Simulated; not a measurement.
**AgO: what a guessed cell relaxes into**

The task: take a trial cell of AgO to zero force and stress.

Computed with an electronic-structure code (DFT PBE, scalar-relativistic, plane waves, PAW, unless a step's input says otherwise).

## Step 1: Starting point

It takes space group Cm (No. 8, monoclinic). The conventional cell has a = 5.745 Å, b = 3.494 Å, c = 3.382 Å, α = 90.00°, β = 124.72°, γ = 90.00°. Ag (site symmetry m) has 2 O at 1.74 to 2.00 Å in its first shell of neighbours. O (site symmetry m) has 2 Ag at 1.74 to 2.00 Å in its first shell of neighbours.

Coordinates:

```
Ag O
1.0
     2.87248   -1.74714    0.00000
     2.87248    1.74714    0.00000
    -1.92640    0.00000    2.78027
Ag O
1 1
Cartesian
  0.1065 0.0000 0.1788
  -0.1150 0.0000 1.9064
```

The guess is a distorted database cell: AgO type (F-43m) distorted into a subgroup (Cm, No. 8).

## Step 2: A first look at the guess

input.yaml

```yaml
crystal:
  lattice:
    - [2.87248409, -1.74714093, 0.0]
    - [2.87248409, 1.74714093, 0.0]
    - [-1.92639998, 0.0, 2.78027163]
  atoms:
    - { symbol: Ag, position: [0.04009907, 0.04009907, 0.06432428] }
    - { symbol: O, position: [0.20990093, 0.20990093, 0.68567572] }
basis:
  ecutwfc: 420
kpoints:
  mp_grid: { grid: [6, 6, 6] }
hamiltonian:
  xc: pbe
scf:
  occupations: { method: gaussian, width: 0.1 }
  lower_state_search: "off"
output:
  forces: true
  stress: true
  eigenvalues: true
```

On the command line:

```
$ dft run input.yaml --threads 1 --pin off --max-ram 2560MiB --backend cpu --events-out ev --progress --plain --runs-dir out
```

The program printed (excerpt; [...] marks lines left out):

```text
[...]
SCF converged after 7 iterations
Free energy (F): -8154.011377 eV
[...]
E sigma→0 (E₀):  -8154.006704 eV
Entropy (-TS):   -0.009346 eV (-4.673 meV/atom)
Fermi energy:    11.540834 eV
[...]
--- Forces (eV/Å), atoms counted from 1 ---
  atom   1  Ag     0.21763979     0.00000000    -6.32095426
  atom   2  O     -0.21765954    -0.00000000     6.32093959
[...]
--- Stress (GPa, compression-positive) ---
       16.693726       0.000000     -15.819673
        0.000000       4.807064      -0.000000
      -15.819676      -0.000000      83.788836
  P = ⅓ Tr σ = 35.0965 GPa (350.965 kbar)
--- Band table (eV; the first three rows and the last of 68) ---
  k-point 0: bands = ["-80.1315", "-43.9648", "-43.5356", "-43.3807", "-7.6349", "4.0293", "4.8960", "5.7987", "7.6744", "7.9494", "11.0503", "11.2176", "12.5212", "13.6935", "25.6813", "25.8188", "26.5434"]
[...]
```

Wall time 6.4 s (1 thread of Intel Xeon at 2.50GHz (Skylake/Cascade Lake), shared host); peak memory 0.34 GiB.

The probe gives pressure 35.1 GPa, largest force 6.32 eV/Å, gap on this mesh none (metal). A guess like this is first relaxed loosely on the coarse mesh.

## Step 3: Spin check on a coarse mesh

Changes to input.yaml since step 2:

```diff
@@ -6,3 +6,3 @@
   atoms:
-    - { symbol: Ag, position: [0.04009907, 0.04009907, 0.06432428] }
+    - { symbol: Ag, position: [0.04009907, 0.04009907, 0.06432428], spin: 1.0 }
     - { symbol: O, position: [0.20990093, 0.20990093, 0.68567572] }
@@ -21 +21,4 @@
   eigenvalues: true
+  populations: true
+magnetization:
+  spin_polarized: true
```

On the command line:

```
$ dft run input.yaml --threads 1 --pin off --max-ram 2560MiB --backend cpu --events-out ev --progress --plain --runs-dir out
```

The program printed (excerpt; [...] marks lines left out):

```text
[...]
SCF converged after 17 iterations
Magnetization: 0.0000 μB (12.5000 up, 12.5000 down)
Absolute magnetization: 0.0000 μB (∫|ρ↑−ρ↓|, with the PAW one-centre terms)
Spin contamination: 0.0000 ħ² per cell (⟨S²⟩ above its minimum at these occupations)
Per-site moments (μB) at R_I (Å): [(1.4524485424219163e-7, 0.7184362381982032), (-1.5481511376665207e-8, 0.7184362381982032)]
Free energy (F): -8154.011377 eV
[...]
  P = ⅓ Tr σ = 35.0965 GPa (350.965 kbar)
--- Band table (eV; the first three rows and the last of 136) ---
  k-point 0 ↑: bands = ["-80.1315", "-43.9648", "-43.5355", "-43.3806", "-7.6349", "4.0293", "4.8961", "5.7987", "7.6744", "7.9494", "11.0504", "11.2177", "12.5213", "13.6936", "25.6813", "25.8188", "26.5434"]
[...]
--- Löwdin populations: 2 sites ---
  site symbol       q [e]    m [muB]
     0     Ag     17.9784     0.0000
     1      O      6.8773     0.0000
  spilling = 0.005772 (of n_electrons = 25.000000)
```

It took 24 s on 1 thread of Intel Xeon at 2.50GHz (Skylake/Cascade Lake), shared host; peak memory 0.36 GiB.

Site by site:

| atom | Löwdin electrons |
| --- | --- |
| Ag1 | 17.98 |
| O2 | 6.88 |

The same cell is solved with trial moments on Ag. The largest site moment that stays is 0.00 μB and the cell's total 0.00 μB. The workflow keeps spin only above 0.25 μB on a site, so the next run goes without spin.

(Part 1 of 3 ends here.)
